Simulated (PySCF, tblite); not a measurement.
# C₂H₇Al₂BrCl₂: geometry, infrared bands and NMR shifts

What infrared bands and NMR shifts should C₂H₇Al₂BrCl₂ (`[CH3][Al-]1([CH2]Br)[Cl+][AlH2-][Cl+]1`) show?

Computed with tblite 0.8.0 and PySCF 2.14.0, with density-fitted response routines of our own, on a single molecule in the gas phase. Atoms count from 0, in the outputs and in this text.

## (1) The starting structure

14 atoms, charge 0, multiplicity 1; geometry from: force field or distance geometry start.

Bonds of the start (Å): C0–Al1 1.98, Al1–C2 1.97, C2–Br3 1.96, Al1–Cl4 2.21, Cl4–Al5 2.23, Al5–Cl6 2.22, Cl6–Al1 2.20, C0–H7 1.10, C0–H8 1.11, C0–H9 1.12, C2–H10 1.11, C2–H11 1.10, Al5–H12 1.59, Al5–H13 1.60.

## (2) Geometry optimisation with GFN2-xTB

The job: settings as JSON, then the geometry in Å.

```
{"job": {"kind": "relax", "xc": "GFN2-xTB", "basis": "xTB"}, "charge": 0, "multiplicity": 1}
C     -1.689100    -1.355400     0.880900
Al    -0.285000    -0.060200     0.377100
C     -0.902100     1.767300    -0.043900
Br    -2.825200     1.823500    -0.403700
Cl     1.428000     0.054900     1.770900
Al     2.828500    -0.383900     0.095700
Cl     1.063500    -0.973500    -1.106800
H     -1.287200    -1.998800     1.682900
H     -2.651500    -0.880500     1.170300
H     -1.909800    -1.962400    -0.028100
H     -0.753000     2.373400     0.879800
H     -0.344300     2.247300    -0.857200
H      3.467600     0.915300    -0.567300
H      3.858800    -1.567400     0.407300
```

Started as:

```sh
OMP_NUM_THREADS=1 python probes_run.py task.json out
```

This one command runs all jobs of the session in turn.

Standard output:

```text
step      E/eV     max force
  0    -634.97303    1.069
  1    -635.04783    0.671
  2    -635.14815    0.627
  3    -635.17411    0.474
  4    -635.24187    0.637
  5    -635.26865    0.616
  6    -635.29583    0.366
  7    -635.31184    0.334
  8    -635.32946    0.335
  9    -635.34211    0.335
 10    -635.34987    0.208
 11    -635.35552    0.209
 12    -635.36286    0.247
 13    -635.37372    0.426
 14    -635.38760    0.464
 15    -635.40026    0.298
 16    -635.40865    0.228
 17    -635.41545    0.237
 18    -635.42213    0.217
 19    -635.42885    0.253
 20    -635.43558    0.244
 21    -635.44205    0.264
 22    -635.44790    0.217
 23    -635.45370    0.205
 24    -635.46020    0.236
 25    -635.46812    0.292
 26    -635.47787    0.311
 27    -635.48804    0.250
 28    -635.49675    0.284
 29    -635.50383    0.259
 30    -635.50979    0.171
 31    -635.51477    0.230
 32    -635.51895    0.214
 33    -635.52239    0.187
 34    -635.52549    0.218
 35    -635.52900    0.172
 36    -635.53298    0.188
 37    -635.53644    0.160
 38    -635.53892    0.107
 39    -635.54096    0.092
 40    -635.54232    0.119
 41    -635.54372    0.136
 42    -635.54540    0.127
 43    -635.54755    0.126
 44    -635.55000    0.152
 45    -635.55264    0.164
 46    -635.55540    0.152
 47    -635.55808    0.143
 48    -635.56026    0.107
 49    -635.56205    0.099
 50    -635.56405    0.127
 51    -635.56666    0.136
 52    -635.56966    0.148
 53    -635.57254    0.171
 54    -635.57556    0.182
 55    -635.57900    0.139
 56    -635.58148    0.111
 57    -635.58379    0.095
 58    -635.58486    0.082
 59    -635.58561    0.074
 60    -635.58649    0.088
 61    -635.58761    0.093
 62    -635.58876    0.080
 63    -635.58964    0.069
 64    -635.59036    0.064
 65    -635.59105    0.071
 66    -635.59174    0.072
 67    -635.59229    0.081
 68    -635.59268    0.056
 69    -635.59291    0.029
 70    -635.59303    0.023
 71    -635.59311    0.030
 72    -635.59321    0.031
 73    -635.59330    0.021
 74    -635.59338    0.020
 75    -635.59343    0.018
 76    -635.59348    0.017
 77    -635.59353    0.020
 78    -635.59359    0.018
 79    -635.59365    0.016
 80    -635.59369    0.014
 81    -635.59373    0.015
 82    -635.59376    0.014
 83    -635.59380    0.015
 84    -635.59383    0.020
 85    -635.59388    0.024
 86    -635.59393    0.023
 87    -635.59399    0.020
 88    -635.59404    0.017
 89    -635.59407    0.019
 90    -635.59411    0.019
 91    -635.59415    0.019
 92    -635.59419    0.016
 93    -635.59422    0.016
 94    -635.59425    0.013
 95    -635.59428    0.019
 96    -635.59434    0.025
 97    -635.59441    0.024
 98    -635.59448    0.023
 99    -635.59457    0.024
100    -635.59467    0.029
101    -635.59482    0.042
102    -635.59497    0.038
103    -635.59507    0.019
104    -635.59511    0.014
105    -635.59513    0.012
106    -635.59515    0.011
107    -635.59516    0.006
```

The steps of the relaxation: (not every step is listed)

```
step  energy from step 0 (eV)  largest force (eV/Å)
   0                   0.0000                1.0694
   1                  -0.0748                0.6708
   2                  -0.1751                0.6270
   3                  -0.2011                0.4740
   4                  -0.2688                0.6373
   5                  -0.2956                0.6156
   6                  -0.3228                0.3658
   7                  -0.3388                0.3339
   8                  -0.3564                0.3346
  17                  -0.4424                0.2374
  26                  -0.5048                0.3105
  35                  -0.5560                0.1722
  44                  -0.5770                0.1515
  53                  -0.5995                0.1712
  62                  -0.6157                0.0797
  71                  -0.6201                0.0297
  80                  -0.6207                0.0144
  89                  -0.6210                0.0188
  98                  -0.6214                0.0230
 102                  -0.6219                0.0384
 103                  -0.6220                0.0191
 104                  -0.6221                0.0139
 105                  -0.6221                0.0122
 106                  -0.6221                0.0112
 107                  -0.6221                0.0065
```

Close pairs (by a distance rule), those that changed most:

```
   bond  before (Å)  after (Å)  change (Å)
Al1–Br3       3.257      2.615      -0.642
Cl4–Al5       2.227      2.156      -0.072
Al5–H13       1.600      1.542      -0.057
Al5–H12       1.592      1.543      -0.050
Al1–Cl4       2.211      2.260      +0.048
 C2–Br3       1.957      2.000      +0.043
Al5–Cl6       2.216      2.178      -0.038
 Al1–C2       1.974      2.005      +0.031
```

The end geometry stands in the next job.

## (3) Vibrational analysis with GFN2-xTB

The job: settings as JSON, then the geometry in Å.

```
{"job": {"kind": "ir", "xc": "GFN2-xTB", "basis": "xTB"}, "charge": 0, "multiplicity": 1}
C     -1.433807    -1.396849     0.965072
Al    -0.373788     0.159417     0.351262
C     -0.865442     2.077522     0.037412
Br    -2.302889     1.221959    -1.059532
Cl     1.431669     0.197163     1.709449
Al     2.655544    -0.556657     0.103102
Cl     0.994677    -0.408507    -1.298087
H     -0.841007    -2.133294     1.517719
H     -2.249810    -1.098222     1.630745
H     -1.915048    -1.945449     0.146369
H     -1.404083     2.677478     0.772470
H     -0.361808     2.761087    -0.651369
H      3.708054     0.494582    -0.305551
H      2.957062    -2.050702     0.338799
```

Standard output:

```text
mode    cm-1     km/mol
  1      44.0      1.04
  2      61.3      1.21
  3      81.8      1.50
  4      89.0      0.46
  5     109.0      1.27
  6     129.3      0.69
  7     148.4      3.53
  8     164.6      2.76
  9     190.9      5.96
 10     242.4      6.01
 11     320.9     64.39
 12     349.7     22.65
 13     386.1      1.48
 14     395.9     17.25
 15     414.8     30.16
 16     471.2     18.97
 17     492.5     37.44
 18     542.9     19.73
 19     557.5     18.82
 20     619.0    171.88
 21     633.1    571.02
 22     699.2     93.07
 23     760.0    392.92
 24     999.7      5.28
 25    1077.6     11.03
 26    1340.3     41.90
 27    1397.8     25.37
 28    1446.3      1.44
 29    1451.5      0.89
 30    1796.7    118.85
 31    1808.5    339.08
 32    2918.1     16.92
 33    2933.8     34.47
 34    2936.7      2.50
 35    2949.5      4.43
 36    2961.3      2.23
```

Which atoms move in the most intense modes:

```
cm⁻¹  km/mol                                atoms
 321    64.4         Al1 34 %, Cl6 29 %, Cl4 19 %
 619   171.9  C0 25 %, H7 22 %, H8 22 %, Al1 14 %
 633   571.0          H13 29 %, H12 29 %, H9 10 %
 699    93.1           Al1 45 %, C0 22 %, C2 17 %
 760   392.9                   H12 47 %, H13 46 %
1340    41.9   H9 28 %, H7 28 %, H8 27 %, C0 18 %
1797   118.8                   H12 54 %, H13 45 %
1808   339.1                   H13 52 %, H12 43 %
```

## (4) Shielding tensors: PBE0/pcSseg-1

Same as in step 3 but for these lines:

```diff
@@ -1,2 +1,2 @@
-{"job": {"kind": "ir", "xc": "GFN2-xTB", "basis": "xTB"}, "charge": 0, "multiplicity": 1}
+{"job": {"kind": "nmr", "xc": "PBE0", "basis": "pcSseg-1"}, "charge": 0, "multiplicity": 1}
 C     -1.433807    -1.396849     0.965072
```

Method: GIAO PBE0/pcSseg-1 NMR shielding, non-relativistic, gas phase.

Standard output:

```text
coarse grid: 60336 points
cycle   1  E = -4058.6679183368  dE = -6.500e-01  |g| = 8.109e-01  |ddm| = 3.549e+00
cycle   2  E = -4058.6649925759  dE =  2.926e-03  |g| = 5.867e-01  |ddm| = 8.666e-01
cycle   3  E = -4058.7206483235  dE = -5.566e-02  |g| = 1.530e-01  |ddm| = 5.841e-01
cycle   4  E = -4058.7262503838  dE = -5.602e-03  |g| = 3.424e-02  |ddm| = 1.599e-01
cycle   5  E = -4058.7265315764  dE = -2.812e-04  |g| = 1.090e-02  |ddm| = 3.986e-02
cycle   6  E = -4058.7265608338  dE = -2.926e-05  |g| = 2.221e-03  |ddm| = 1.036e-02
cycle   7  E = -4058.7265619879  dE = -1.154e-06  |g| = 5.915e-04  |ddm| = 2.694e-03
final grid: 120368 points
cycle   8  E = -4058.7266662121  dE = -4.106e-08  |g| = 7.348e-04  |ddm| = 2.304e-03
cycle   9  E = -4058.7266660984  dE =  1.137e-07  |g| = 1.020e-03  |ddm| = 1.756e-03
cycle  10  E = -4058.7266663461  dE = -2.477e-07  |g| = 1.088e-04  |ddm| = 9.734e-04
cycle  11  E = -4058.7266663492  dE = -3.130e-09  |g| = 1.214e-05  |ddm| = 1.116e-04
cycle  12  E = -4058.7266663493  dE = -3.365e-11  |g| = 2.594e-06  |ddm| = 1.561e-05
converged SCF energy = -4058.7266663493

GIAO shielding tensors (ppm)
atom      isotropic    diamagn.    paramagn.     s11        s22        s33       span
  0 C      188.200     250.005     -61.806    177.866    190.361    196.372     18.506
  1 Al     461.527     793.017    -331.490    347.805    465.463    571.312    223.507
  2 C      159.095     253.204     -94.109    132.546    150.781    193.959     61.413
  3 Br    2634.394    3125.767    -491.373   2327.021   2698.780   2877.383    550.362
  4 Cl     893.603    1150.841    -257.238    824.940    855.982    999.885    174.945
  5 Al     417.469     795.202    -377.733    368.194    383.904    500.309    132.115
  6 Cl     929.030    1151.679    -222.649    843.333    927.213   1016.544    173.211
  7 H       31.696      29.614       2.082     26.252     29.803     39.032     12.779
  8 H       31.615      28.579       3.036     26.711     29.127     39.007     12.297
  9 H       31.224      29.400       1.825     26.645     29.524     37.505     10.860
 10 H       28.819      29.764      -0.945     22.233     27.011     37.214     14.981
 11 H       28.693      30.306      -1.612     23.411     26.140     36.528     13.117
 12 H       27.230      28.388      -1.158     23.772     24.134     33.785     10.013
 13 H       27.218      28.505      -1.287     23.952     24.195     33.508      9.556
```

Wall time 42 s (1 thread of Arm Neoverse V1, shared host); peak memory 1 GiB.

Shifts follow as δ = σ(reference) − σ, with reference shieldings (ppm) from runs at the same level and on the same kind of geometry: 1H TMS 31.72, 13C TMS 186.9, 27Al AlH4- 490.0, 35Cl HCl 950, 79Br HBr 2622. The references are single molecules in the gas phase. Shifts against hydride references such as AlH4− lie on their own scale. Atoms listed in one row are averaged.

```
     atoms                                                    environment  σ (ppm)  δ (ppm)
        C2                                    sp3 CH2 bonded to Al and Br    159.1     27.8
        C0                                     methyl carbon bonded to Al    188.2     -1.3
       H13  hydrogen on an aluminium bonded to 2 Cl, in a 4-membered ring    27.22     4.50
       H12  hydrogen on an aluminium bonded to 2 Cl, in a 4-membered ring    27.23     4.49
  H10, H11                     hydrogen on an sp3 CH2 bonded to Al and Br    28.76     2.96
H7, H8, H9                       hydrogen on a methyl carbon bonded to Al    31.51     0.21
       Al5            aluminium bonded to 2 Cl, 2 H, in a 4-membered ring    417.5     72.5
       Al1                                                                   461.5     28.4
       Br3                                                                    2634      -12
  Cl4, Cl6                  chlorine bonded to 2 Al, in a 4-membered ring      911       38
```

The run also stored atomic charges by several schemes (e):

```
   atoms  Mulliken    IAO  Hirshfeld  ESP fit
      C0     -0.68  -0.79      -0.29    -0.65
     Al1      1.05   0.85       0.37     0.76
      C2     -0.50  -0.62      -0.19    -0.71
     Br3     -0.24   0.00       0.01    -0.05
Cl4, Cl6     -0.34  -0.23      -0.03    -0.22
     Al5      0.68   0.65       0.34     0.76
```

Mayer bond orders: C0–Al1 0.94, Al1–C2 0.72, C2–Br3 0.89, Al1–Cl4 0.46, Cl4–Al5 0.59, Al5–Cl6 0.55, Cl6–Al1 0.53.

## (5) What came out

| quantity | value |
| --- | --- |
| strongest single infrared mode (GFN2-xTB) | 633 cm⁻¹, 571 km/mol |
| zero-point energy (GFN2-xTB) | 48.5 kcal/mol |
| 13C shifts against TMS (PBE0/pcSseg-1) | 27.8, -1.3 ppm |
| 1H shifts against TMS (PBE0/pcSseg-1, means over atoms taken as alike) | 4.50, 4.49, 2.96, 0.21 ppm |
| 27Al shifts against AlH4- (PBE0/pcSseg-1) | 72.5, 28.4 ppm |
| 79Br shifts against HBr (PBE0/pcSseg-1) | -12 ppm |
| 35Cl shifts against HCl (PBE0/pcSseg-1, means over atoms taken as alike) | 38 ppm |

What this shows: The optimisation took 107 steps and gained 0.622 eV; among the close pairs (by a distance rule), Al1–Br3 changed most, from 3.257 to 2.615 Å. No mode is imaginary among the 36: a minimum at this level. The strongest single mode, at 633 cm⁻¹, is spread over many atoms; the largest shares are those of H13, H12. GFN2-xTB is a fitted tight-binding method: band positions and strengths are rough. Its intensities can rank the bands wrongly. C2 stands next to heavy halogen, whose spin-orbit shielding this run leaves out, so the computed shift lies too far downfield, most of all for carbon beside Br or I. At PBE0/pcSseg-1: The largest span, 550 ppm, is at Br3, where the paramagnetic term is -491 ppm. Spin-orbit coupling is left out, which matters for shieldings and couplings at and beside the heavy atoms.
